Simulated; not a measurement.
# Pt2F: one candidate structure, part 3 of 3

Where does Pt2F go from the start given, anti-CaC2 type (I4/mmm, No. 139)?

DFT PBE, scalar-relativistic, plane waves, PAW. The steps go on from the part before.

## 4. The relaxation

Contents of input.yaml:

```yaml
crystal:
  lattice:
    - [-1.8178688819, 1.8178688819, 3.4608535242]
    - [1.8178688819, -1.8178688819, 3.4608535242]
    - [1.8178688819, 1.8178688819, -3.4608535242]
  atoms:
    - { symbol: Pt, position: [0.6902275871, 0.6902275871, 0.0] }
    - { symbol: Pt, position: [0.3097724129, 0.3097724129, 0.0] }
    - { symbol: F, position: [0.0, 0.0, 0.0] }
basis:
  ecutwfc: 420
kpoints:
  mp_grid: { grid: [18, 18, 18] }
hamiltonian:
  xc: pbe
scf:
  occupations: { method: gaussian, width: 0.1 }
output:
  forces: true
  stress: true
  eigenvalues: true
relax:
  adjacent_minimum: "off"
  f_tol: 0.01
  max_steps: 80
  cell: { stress_tol: 0.05 }
```

Run with:

```console
> dft run input.yaml --threads 1 --pin off --max-ram 2560MiB --backend cpu --events-out ev --progress --plain --runs-dir out
```

The log of the run:

```text
Warning: RAYON_NUM_THREADS=1 ignored (pool sized by the plan → 1); use --threads N
Engine: dft, aarch64-unknown-linux-gnu
Pseudopotentials: kind: paw
Pseudopotential: Pt, paw, valence charge 18, recommended cutoff 420 eV (normal), Pt.paw
Pseudopotential: F, paw, valence charge 7, recommended cutoff 420 eV (normal), F.paw
Functional definition: PBE
  parameter kappa = 0.804
  parameter beta = 0.06672455060314922
  exchange = pbe_x(kappa = kappa, mu = beta*pi^2/3)
  correlation = pbe_c(beta = beta)
Crystal: 3 atoms, lattice volume = 45.748 Å³
Basis set: ecut = 420 eV, 879 PW (Γ), exchange–correlation on 60×60×60 points (8 copies of the dense FFT grid, shifted against one another)
Bands: 26, of which v1, the nominal top of the filled ones, is band 22 counted from 1 (21 counted from 0)
Symmetry: 16 space group operations
Space group: I4/mmm (ITA 139), of the structure as read, at distance tolerance 3.6e-5 Å
k-points: 480 of 5832
Non-local potential: Pt, projectors of the file, l = 0: 3, l = 1: 2, l = 2: 2, l = 3: 1
Non-local potential: F, projectors of the file, l = 0: 2, l = 1: 2, l = 2: 1
PAW form: soft (Blöchl's): semilocal exchange-correlation on the pseudo side does not see the compensation charge
PAW one-centre angular grid: Pt, 590 points (default); XC on 64 Gauss nodes
PAW one-centre angular grid: F, 110 points (default); XC on 64 Gauss nodes
Initial density: superposition of atomic densities (neutral atoms: chi_scale 0, normalization atom), corrected by the library's trained network
Initial wavefunctions: pseudopotential atomic-orbital guess
Functional: x = pbe(κ = 0.804, μ = 0.2195149727645171), c = pbe(β = 0.06672455060314922)
SCF iter   1: F=—  HF=-25851.342982 eV  |F-HF|=—  |Δ(HF+E_count)|=         —  Δρ=9.38e-3  dr2=2.43e-2  ethr=1.77e-3  ⟨swp⟩=5.2  Hψ=46307  notcnv=0
preconditioner: auto → Kerker (q_TF=auto, 2.700 Å⁻¹)  [metal: Δε(μ)=0.004 eV  Ē_g=9.345 eV  σ=0.100 eV  W_gap=0.02  n_scr=14 (ndim 8)  ℏωp=28.5 eV  f_vac=0.007  D(μ)=2.33/eV (n_scr^D=14)]
SCF iter   2: F=—  HF=-25851.342514 eV  |F-HF|=—  |Δ(HF+E_count)|=   4.68e-4  Δρ=4.92e-3  dr2=7.87e-3  ethr=5.66e-5  ⟨swp⟩=2.0  Hψ=20311  notcnv=0
SCF iter   3: F=—  HF=-25851.341330 eV  |F-HF|=—  |Δ(HF+E_count)|=   1.18e-3  Δρ=8.01e-4  dr2=5.02e-4  ethr=1.83e-5  ⟨swp⟩=2.4  Hψ=17556  notcnv=0
SCF iter   4: F=—  HF=-25851.341217 eV  |F-HF|=—  |Δ(HF+E_count)|=   1.13e-4  Δρ=2.86e-4  dr2=4.95e-5  ethr=1.17e-6  ⟨swp⟩=2.2  Hψ=17929  notcnv=0
SCF iter   5: F=—  HF=-25851.341247 eV  |F-HF|=—  |Δ(HF+E_count)|=   2.99e-5  Δρ=7.48e-5  dr2=3.23e-6  ethr=1.15e-7  ⟨swp⟩=2.2  Hψ=18714  notcnv=0
SCF iter   6: F=—  HF=-25851.341248 eV  |F-HF|=—  |Δ(HF+E_count)|=   6.05e-7  Δρ=1.93e-5  dr2=1.79e-7  ethr=7.50e-9  ⟨swp⟩=2.5  Hψ=17754  notcnv=0
SCF iter   7: F=-25851.341248 eV  HF=-25851.341248 eV  |F-HF|=4.61e-9  |Δ(HF+E_count)|=   8.79e-8  Δρ=4.86e-6  dr2=1.06e-8  ethr=2.33e-10  ⟨swp⟩=5.1  Hψ=45723  notcnv=0
SCF 1 converged in 7 iterations: F = -25851.341248 eV  dr2 = 1.06e-8
relax step   1: F+E_penalty+E_count = -25851.34124810 eV  Δ(F+E_penalty+E_count) = +0.000e0 eV  max|allowed force component| = 4.486e-2 eV/Å  Δτ_max = 0.0000 Å  P = -0.154 GPa  Ω = 45.748 Å³  (7 SCF iters, dr2 threshold 1.00e-7 eV, accepted)
Crystal: 3 atoms, lattice volume = 45.483 Å³
Initial density: handed on by an earlier stage of this run
Initial wavefunctions: those handed on with the density
iter 1 solved again at ethr=1.32e-6 eV; its pass at ethr=3.10e-3 eV (dr2=5.67e-4 eV) is discarded
SCF iter   1: F=—  HF=-25851.342188 eV  |F-HF|=—  |Δ(HF+E_count)|=         —  Δρ=1.24e-3  dr2=5.27e-4  ethr=1.32e-6  ⟨swp⟩=2.7  Hψ=58184  notcnv=0
preconditioner: auto → Kerker (q_TF=auto, 2.703 Å⁻¹)  [metal: Δε(μ)=0.004 eV  Ē_g=9.349 eV  σ=0.100 eV  W_gap=0.02  n_scr=14 (ndim 8)  ℏωp=28.6 eV  f_vac=0.006  D(μ)=2.31/eV (n_scr^D=14)]
SCF iter   2: F=—  HF=-25851.342115 eV  |F-HF|=—  |Δ(HF+E_count)|=   7.29e-5  Δρ=5.84e-4  dr2=1.46e-4  ethr=1.23e-6  ⟨swp⟩=1.0  Hψ=12480  notcnv=0
SCF iter   3: F=—  HF=-25851.342114 eV  |F-HF|=—  |Δ(HF+E_count)|=   1.13e-6  Δρ=1.52e-4  dr2=2.00e-5  ethr=3.39e-7  ⟨swp⟩=1.0  Hψ=12485  notcnv=0
SCF iter   4: F=—  HF=-25851.342108 eV  |F-HF|=—  |Δ(HF+E_count)|=   6.25e-6  Δρ=5.69e-5  dr2=1.41e-6  ethr=4.65e-8  ⟨swp⟩=1.6  Hψ=14929  notcnv=0
iter 5 did not close the SCF: its close was put off for the readings that it lacked (scf_convergence_deferred on its scf_iter line)
SCF iter   5: F=-25851.342107 eV  HF=-25851.342107 eV  |F-HF|=2.90e-8  |Δ(HF+E_count)|=   2.78e-7  Δρ=1.14e-5  dr2=3.47e-8  ethr=3.28e-9  ⟨swp⟩=2.1  Hψ=18026  notcnv=0
SCF iter   6: F=-25851.342107 eV  HF=-25851.342107 eV  |F-HF|=3.28e-9  |Δ(HF+E_count)|=   3.07e-8  Δρ=2.87e-6  dr2=3.29e-9  ethr=8.06e-11  ⟨swp⟩=2.0  Hψ=40921  notcnv=0
SCF 2 converged in 6 iterations: F = -25851.342107 eV  dr2 = 3.29e-9
relax step   2: F+E_penalty+E_count = -25851.34210735 eV  Δ(F+E_penalty+E_count) = -8.592e-4 eV  max|allowed force component| = 2.929e-2 eV/Å  Δτ_max = 0.0026 Å  P = +0.571 GPa  Ω = 45.483 Å³  energy of the carried Pulay correction = +5.340e-4 eV  (6 SCF iters, dr2 threshold 3.00e-7 eV, accepted)
Crystal: 3 atoms, lattice volume = 45.611 Å³
iter 1 solved again at ethr=5.76e-7 eV; its pass at ethr=3.10e-3 eV (dr2=2.48e-4 eV) is discarded
SCF iter   1: F=—  HF=-25851.342246 eV  |F-HF|=—  |Δ(HF+E_count)|=         —  Δρ=9.29e-4  dr2=1.82e-4  ethr=5.76e-7  ⟨swp⟩=2.0  Hψ=57045  notcnv=0
preconditioner: auto → Kerker (q_TF=auto, 2.702 Å⁻¹)  [metal: Δε(μ)=0.001 eV  Ē_g=9.324 eV  σ=0.100 eV  W_gap=0.01  n_scr=14 (ndim 8)  ℏωp=28.6 eV  f_vac=0.006  D(μ)=2.37/eV (n_scr^D=22)]
SCF iter   2: F=—  HF=-25851.342254 eV  |F-HF|=—  |Δ(HF+E_count)|=   7.96e-6  Δρ=5.11e-4  dr2=7.65e-5  ethr=4.24e-7  ⟨swp⟩=1.0  Hψ=12480  notcnv=0
SCF iter   3: F=—  HF=-25851.342235 eV  |F-HF|=—  |Δ(HF+E_count)|=   1.97e-5  Δρ=8.41e-5  dr2=3.78e-6  ethr=1.78e-7  ⟨swp⟩=2.5  Hψ=18893  notcnv=0
iter 4 did not close the SCF: its close was put off for the readings that it lacked (scf_convergence_deferred on its scf_iter line)
SCF iter   4: F=-25851.342234 eV  HF=-25851.342234 eV  |F-HF|=1.93e-7  |Δ(HF+E_count)|=   8.04e-7  Δρ=2.44e-5  dr2=2.90e-7  ethr=8.80e-9  ⟨swp⟩=2.0  Hψ=17911  notcnv=0
iter 5 did not close the SCF: its close was put off for the readings that it lacked (scf_convergence_deferred on its scf_iter line)
SCF iter   5: F=-25851.342234 eV  HF=-25851.342234 eV  |F-HF|=1.27e-8  |Δ(HF+E_count)|=   3.21e-8  Δρ=7.07e-6  dr2=3.15e-8  ethr=6.74e-10  ⟨swp⟩=2.3  Hψ=17176  notcnv=0
SCF iter   6: F=-25851.342234 eV  HF=-25851.342234 eV  |F-HF|=1.32e-9  |Δ(HF+E_count)|=   4.15e-9  Δρ=2.48e-6  dr2=3.61e-9  ethr=7.32e-11  ⟨swp⟩=1.9  Hψ=37285  notcnv=0
the search or the solves at the SCF's close seem to have found levels that the self-consistency loop had missed (the run counts 1). By its estimate they hold under 1e-12 electrons; where the run keeps them, the occupations were computed again with them
SCF 3 converged in 6 iterations: F = -25851.342234 eV  dr2 = 3.61e-9
relax step   3: F+E_penalty+E_count = -25851.34223391 eV  Δ(F+E_penalty+E_count) = -1.266e-4 eV  max|allowed force component| = 1.542e-2 eV/Å  Δτ_max = 0.0023 Å  P = -0.063 GPa  Ω = 45.611 Å³  energy of the carried Pulay correction = +2.751e-4 eV  (6 SCF iters, dr2 threshold 3.00e-7 eV, accepted)
Crystal: 3 atoms, lattice volume = 45.600 Å³
iter 1 solved again at ethr=7.57e-9 eV; its pass at ethr=3.10e-3 eV (dr2=3.25e-6 eV) is discarded
SCF iter   1: F=—  HF=-25851.342234 eV  |F-HF|=—  |Δ(HF+E_count)|=         —  Δρ=1.49e-4  dr2=2.72e-6  ethr=7.57e-9  ⟨swp⟩=2.0  Hψ=56350  notcnv=0
preconditioner: auto → Kerker (q_TF=auto, 2.702 Å⁻¹)  [metal: Δε(μ)=0.001 eV  Ē_g=9.323 eV  σ=0.100 eV  W_gap=0.01  n_scr=14 (ndim 8)  ℏωp=28.6 eV  f_vac=0.006  D(μ)=2.36/eV (n_scr^D=22)]
SCF iter   2: F=—  HF=-25851.342269 eV  |F-HF|=—  |Δ(HF+E_count)|=   3.43e-5  Δρ=7.89e-5  dr2=9.90e-7  ethr=6.32e-9  ⟨swp⟩=2.0  Hψ=12972  notcnv=0
SCF iter   3: F=—  HF=-25851.342269 eV  |F-HF|=—  |Δ(HF+E_count)|=   1.48e-7  Δρ=8.82e-6  dr2=5.84e-8  ethr=2.30e-9  ⟨swp⟩=1.1  Hψ=12539  notcnv=0
iter 4 did not close the SCF: its close was put off for the readings that it lacked (scf_convergence_deferred on its scf_iter line)
SCF iter   4: F=-25851.342269 eV  HF=-25851.342269 eV  |F-HF|=3.20e-9  |Δ(HF+E_count)|=   1.66e-8  Δρ=3.39e-6  dr2=5.76e-9  ethr=1.36e-10  ⟨swp⟩=2.6  Hψ=20343  notcnv=0
iter 5 did not close the SCF: its close was put off for the readings that it lacked (scf_convergence_deferred on its scf_iter line)
SCF iter   5: F=-25851.342269 eV  HF=-25851.342269 eV  |F-HF|=3.53e-10  |Δ(HF+E_count)|=   1.54e-9  Δρ=1.29e-6  dr2=5.64e-10  ethr=1.34e-11  ⟨swp⟩=2.0  Hψ=17729  notcnv=0
SCF iter   6: F=-25851.342269 eV  HF=-25851.342269 eV  |F-HF|=7.28e-12  |Δ(HF+E_count)|=  5.46e-11  Δρ=3.70e-7  dr2=5.33e-11  ethr=1.31e-12  ⟨swp⟩=1.9  Hψ=34615  notcnv=0
SCF 4 converged in 6 iterations: F = -25851.342269 eV  dr2 = 5.33e-11
relax step   4: F+E_penalty+E_count = -25851.34226855 eV  Δ(F+E_penalty+E_count) = -3.464e-5 eV  max|allowed force component| = 5.367e-3 eV/Å  Δτ_max = 0.0006 Å  P = +0.001 GPa  Ω = 45.600 Å³  energy of the carried Pulay correction = +2.971e-4 eV  (6 SCF iters, dr2 threshold 1.49e-8 eV, accepted)
Initial wavefunctions: pseudopotential atomic-orbital guess (no wavefunctions were taken with the density)
iter 1 solved again at ethr=4.81e-8 eV; its pass at ethr=3.10e-3 eV (dr2=2.07e-5 eV) is discarded
SCF iter   1: F=—  HF=-25851.341888 eV  |F-HF|=—  |Δ(HF+E_count)|=         —  Δρ=3.92e-5  dr2=1.04e-7  ethr=4.81e-8  ⟨swp⟩=3.0  Hψ=79201  notcnv=0
SCF iter   2: F=—  HF=-25851.341921 eV  |F-HF|=—  |Δ(HF+E_count)|=   3.32e-5  Δρ=1.79e-5  dr2=1.92e-8  ethr=2.42e-10  ⟨swp⟩=2.0  Hψ=21806  notcnv=0
SCF iter   3: F=—  HF=-25851.341922 eV  |F-HF|=—  |Δ(HF+E_count)|=   3.76e-8  Δρ=4.20e-6  dr2=1.89e-9  ethr=4.46e-11  ⟨swp⟩=2.0  Hψ=16462  notcnv=0
SCF iter   4: F=—  HF=-25851.341922 eV  |F-HF|=—  |Δ(HF+E_count)|=   1.99e-9  Δρ=3.22e-7  dr2=6.90e-11  ethr=4.39e-12  ⟨swp⟩=2.0  Hψ=16292  notcnv=0
iter 5 did not close the SCF: its close was put off for the readings that it lacked (scf_convergence_deferred on its scf_iter line)
SCF iter   5: F=-25851.341922 eV  HF=-25851.341922 eV  |F-HF|=1.46e-11  |Δ(HF+E_count)|=  7.28e-12  Δρ=1.12e-7  dr2=9.36e-12  ethr=1.00e-12  ⟨swp⟩=1.0  Hψ=12480  notcnv=0
iter 6 did not close the SCF: its close was put off for the readings that it lacked (scf_convergence_deferred on its scf_iter line)
SCF iter   6: F=-25851.341922 eV  HF=-25851.341922 eV  |F-HF|=7.28e-12  |Δ(HF+E_count)|=  7.28e-12  Δρ=2.81e-8  dr2=3.70e-13  ethr=1.00e-12  ⟨swp⟩=1.0  Hψ=12480  notcnv=0
iter 7 did not close the SCF: its close was put off for the readings that it lacked (scf_convergence_deferred on its scf_iter line)
SCF iter   7: F=-25851.341922 eV  HF=-25851.341922 eV  |F-HF|=3.64e-12  |Δ(HF+E_count)|=  3.64e-12  Δρ=7.54e-9  dr2=2.72e-14  ethr=1.00e-12  ⟨swp⟩=1.0  Hψ=12480  notcnv=0
iter 8 did not close the SCF: its close was put off for the readings that it lacked (scf_convergence_deferred on its scf_iter line)
SCF iter   8: F=-25851.341922 eV  HF=-25851.341922 eV  |F-HF|=3.64e-12  |Δ(HF+E_count)|=  3.64e-12  Δρ=2.41e-9  dr2=2.12e-15  ethr=1.00e-12  ⟨swp⟩=1.0  Hψ=12480  notcnv=0
SCF iter   9: F=-25851.341922 eV  HF=-25851.341922 eV  |F-HF|=1.46e-11  |Δ(HF+E_count)|=  7.28e-12  Δρ=6.25e-10  dr2=2.35e-16  ethr=1.00e-12  ⟨swp⟩=2.0  Hψ=32602  notcnv=0
SCF 5 converged in 9 iterations: F = -25851.341922 eV  dr2 = 2.35e-16
relax step   5: F+E_penalty+E_count = -25851.34192151 eV  Δ(F+E_penalty+E_count) = +3.470e-4 eV  max|allowed force component| = 5.245e-3 eV/Å  Δτ_max = 0.0000 Å  P = -0.013 GPa  Ω = 45.600 Å³  stress off target by 1.27e-2 GPa  SCF on the basis re-selected at this cell (its energy is not comparable with the rows above)  (9 SCF iters)
basis re-selected at this cell: Δ(F+E_penalty+E_count) = +3.470e-4 eV, ΔP = -0.014 GPa vs the last step (what re-selecting the basis moved, of the pressure what is left beyond the Pulay correction that the steps carried, after the strain that the cell walked since its last selection, with what the two solves' SCF thresholds leave and, on support functions, any second-order correction that the steps lacked; it is no measure of the basis error at this ecutwfc). This SCF's stress stands 1.27e-2 GPa from its target on what of the cell is left free (relax.cell.stress_tol is 5.00e-2 GPa) and its largest allowed force component is 5.25e-3 eV/Å (relax.f_tol is 1.00e-2 eV/Å): within both
SCF converged after 9 iterations
Free energy (F): -25851.341922 eV
Harris-Foulkes:  -25851.341922 eV  (|F-HF|=1.46e-11)
Internal energy: -25851.330141 eV  (E = F + TS)
E sigma→0 (E₀):  -25851.336031 eV
Entropy (-TS):   -0.011781 eV (-3.927 meV/atom)
Fermi energy:    15.362280 eV
--- Per-component energies (eV) ---
  E_band       = -490.035312
  E_kinetic    = 1478.220326
  E_local      = -4203.849645  (includes V_loc(G=0)·N_el)
  E_nonlocal   = 475.623552
  E_hartree    = 1553.470977
  E_xc         = -599.903682
  E_vxc        = -703.219856  (∫ρ·V_xc dr)
  E_paw        = -19108.777351  (= ΣΔE_a)
  E_vpaw       = -643.754095  (= ΣTr[D̂ρ^β])
  E_aug_tail   = 0.002451  (compensation charges beyond the density's cutoff)
  E_ewald      = -5446.116769
  E_smearing   = -0.011781  (= −TS)
  E_closure    = 0.000000  (closes the sum)
  Σ components = -25851.341922   (vs F -25851.341922, Δ=0.00e0)
--- Forces (eV/Å), atoms counted from 1 ---
  atom   1  Pt     0.00000000     0.00000000     0.00524512
  atom   2  Pt     0.00000000     0.00000000    -0.00524512
  atom   3  F     -0.00000000     0.00000000     0.00000000
  max |Σ_I F_I| component: 2.78e-17 eV/Å
--- Stress (GPa, compression-positive) ---
       -0.012450      -0.000000       0.000000
       -0.000000      -0.012450      -0.000000
        0.000000       0.000000      -0.012654
  P = ⅓ Tr σ = -0.0125 GPa (-0.125 kbar)
--- Band table (eV; the first three rows and the last of 480) ---
  k-point 0: bands = ["-82.7480", "-82.7034", "-37.2151", "-36.9948", "-36.9857", "-36.9857", "-36.7412", "-36.7412", "-8.0939", "8.3261", "9.1162", "9.8790", "9.8790", "10.7111", "10.9704", "11.7433", "13.7350", "13.7350", "13.8007", "13.8007", "14.5939", "16.0915", "16.2512", "24.6793", "24.6793", "24.7924"]
  k-point 1: bands = ["-82.7475", "-82.7039", "-37.2157", "-37.0063", "-36.9869", "-36.9658", "-36.7498", "-36.7405", "-8.0907", "8.3341", "9.0250", "9.8476", "10.0205", "10.7650", "11.1141", "11.7286", "13.5844", "13.7423", "13.7612", "13.7956", "14.5928", "16.0777", "16.2760", "24.3448", "24.5017", "24.7887"]
  k-point 2: bands = ["-82.7460", "-82.7053", "-37.2172", "-37.0142", "-36.9902", "-36.9335", "-36.7744", "-36.7385", "-8.0814", "8.3575", "8.9177", "9.7606", "10.2488", "10.9246", "11.5254", "11.7280", "13.1999", "13.6466", "13.7635", "13.7847", "14.5785", "16.0059", "16.3245", "23.8676", "24.0138", "24.7451"]
  k-point 479: bands = ["-82.7362", "-82.7152", "-37.2088", "-37.0058", "-37.0058", "-37.0045", "-36.7212", "-36.7212", "-8.0235", "7.7260", "10.3465", "10.6975", "10.7619", "10.7619", "11.1586", "11.5927", "12.8024", "12.8024", "13.6844", "13.6844", "15.0326", "15.5265", "15.8143", "18.9756", "23.1673", "23.1673"]
--- Relaxed structure (4 steps of the walk, 4 accepted, 1 SCFs on fresh bases) ---
  F+E_penalty+E_count = -25851.34192151 eV   max|allowed force component| = 5.245e-3 eV/Å   (the final SCF, on the basis selected at the relaxed cell)
  cell:  # Å, volume = 45.6002 Å³
    - [-1.812362382780132, 1.812362382780132, 3.4706951630535223]
    - [1.812362382780132, -1.812362382780132, 3.4706951630535223]
    - [1.812362382780132, 1.812362382780132, -3.4706951630535223]
  atoms:
    - { symbol: Pt, position: [0.6896038937455362, 0.6896038937455362, -1.1813270534910129e-33] }
    - { symbol: Pt, position: [0.31039610625446373, 0.31039610625446373, 2.535362099899239e-34] }
    - { symbol: F, position: [4.1770126546499687e-20, 4.177012654649877e-20, -1.2059450306549272e-33] }
```

Run time: 2.3 min. Hardware: 1 thread of Arm Neoverse V2, shared host; peak memory 0.67 GiB.

Step by step:

```csv
step,energy from step 1 (eV/cell),largest force component (eV/Å),pressure (GPa),volume (Å³)
1,0.0000,0.0449,-0.15,45.75
2,-0.0009,0.0293,0.57,45.48
3,-0.0010,0.0154,-0.06,45.61
4,-0.0010,0.0054,0.00,45.60
5,-0.0007,0.0052,-0.01,45.60
```

Step 1 is the start. Step 5 repeats the geometry before it on a plane-wave basis chosen anew for that cell, so its energy need not be comparable with the rows above.

Lengths and angles in the start's conventional setting:

|  | before | after | change |
| --- | --- | --- | --- |
| a (Å) | 3.636 | 3.625 | -0.3 % |
| b (Å) | 3.636 | 3.625 | -0.3 % |
| c (Å) | 6.922 | 6.941 | +0.3 % |
| volume (Å³/atom) | 15.25 | 15.20 | -0.3 % |
| shortest distance (Å) | 2.144 | 2.155 | +0.5 % |
| space group (0.01 Å) | I4/mmm | I4/mmm | same |

The run keeps the 16 symmetry operations of the start, so it could not have lowered the symmetry.

## 5. Changing settings: ecutrho_ratio 6, hubbard.sites [{species: Pt, l: d, u_eff: 4.0}], hubbard.double_counting amf

Contents of input.yaml:

```yaml
crystal:
  lattice:
    - [-1.8123623828, 1.8123623828, 3.4706951631]
    - [1.8123623828, -1.8123623828, 3.4706951631]
    - [1.8123623828, 1.8123623828, -3.4706951631]
  atoms:
    - { symbol: Pt, position: [0.6896038937, 0.6896038937, 0.0] }
    - { symbol: Pt, position: [0.3103961063, 0.3103961063, 0.0] }
    - { symbol: F, position: [0.0, 0.0, 0.0] }
basis:
  ecutwfc: 420
  ecutrho_ratio: 6
kpoints:
  mp_grid: { grid: [18, 18, 18] }
hamiltonian:
  xc: pbe
  hubbard: { sites: [{ species: Pt, l: d, u_eff: 4.0 }], double_counting: amf }
scf:
  occupations: { method: gaussian, width: 0.1 }
output:
  forces: true
  eigenvalues: true
  stress: true
```

Run with:

```console
> dft run input.yaml --threads 1 --pin off --max-ram 2560MiB --backend cpu --events-out ev --progress --plain --runs-dir out
```

The log of the run (excerpt; [...] marks lines left out):

```text
Warning: RAYON_NUM_THREADS=1 ignored (pool sized by the plan → 1); use --threads N
Pt: projections on atomic orbitals take those of the free atom [Kr 4d10 4f14] 5s2 5p6 5d9 6s1, of charge +0.00 (hamiltonian.pseudopotentials.projection_atoms); the dataset's partial waves leave at most 9.1e-5 of an orbital's norm unspanned inside its sphere
[...]
--- Forces (eV/Å), atoms counted from 1 ---
  atom   1  Pt    -0.00000000     0.00000000     0.41563053
  atom   2  Pt     0.00000000     0.00000000    -0.41563053
  atom   3  F     -0.00000000    -0.00000000    -0.00000000
[...]
--- Stress (GPa, compression-positive) ---
        4.625168       0.000000       0.000000
        0.000000       4.625168       0.000000
        0.000000       0.000000      -6.964065
  P = ⅓ Tr σ = 0.7621 GPa (7.621 kbar)
--- Band table (eV; the first three rows and the last of 480) ---
[... band rows left out ...]
[...]
Occupation matrices written to <dir>
```

It took 50 s on 1 thread of Arm Neoverse V2, shared host; peak memory 0.97 GiB.

| run | ending | energy change | pressure (GPa) | gap (eV) | force (eV/Å) | cycles | time |
| --- | --- | --- | --- | --- | --- | --- | --- |
| step 4 | converged | 0 | 0.0 | 0.00 | 0.01 | - | 2.3 min |
| variant | converged | -165.3 meV/atom (U changed: no physical gain or loss) | 0.8 | 0.00 | 0.42 | 11 | 50 s |

Changing the numerical grids and Hubbard U moves the energy by -165.3 meV/atom, and the pressure goes from 0.0 to 0.8 GPa and the largest force goes from 0.01 to 0.42 eV/Å. The U term adds an energy of its own, so the shift says nothing about which run is better.

## 6. Results

The summary covers parts 1 to 3. Changes of volume or cell count from the first structure of part 1.

Formation energies count from the elements, computed with the same settings in runs not shown here.

| quantity | value |
| --- | --- |
| cell (conventional) | a = 3.625 Å, b = 3.625 Å, c = 6.941 Å, α = 90.00°, β = 90.00°, γ = 90.00° |
| space group | I4/mmm (No. 139) |
| volume | 15.20 Å³/atom |
| gap on the mesh | none (metal) |
| formation energy from the elements | +0.098 eV/atom |

**Reading.** The space group stayed I4/mmm, and from the first guess the volume went from 14.40 to 15.20 Å³/atom. The formation energy of +0.10 eV/atom is positive, so the elements lie lower than this structure; another structure of the compound can lie lower. The runs treat Pt without spin-orbit coupling. Spin polarisation is off in the runs that give these values; a magnetic solution could lie lower. Where forces pass 15 eV/Å atoms stand far too close, the PAW spheres overlap strongly and those numbers are rough.
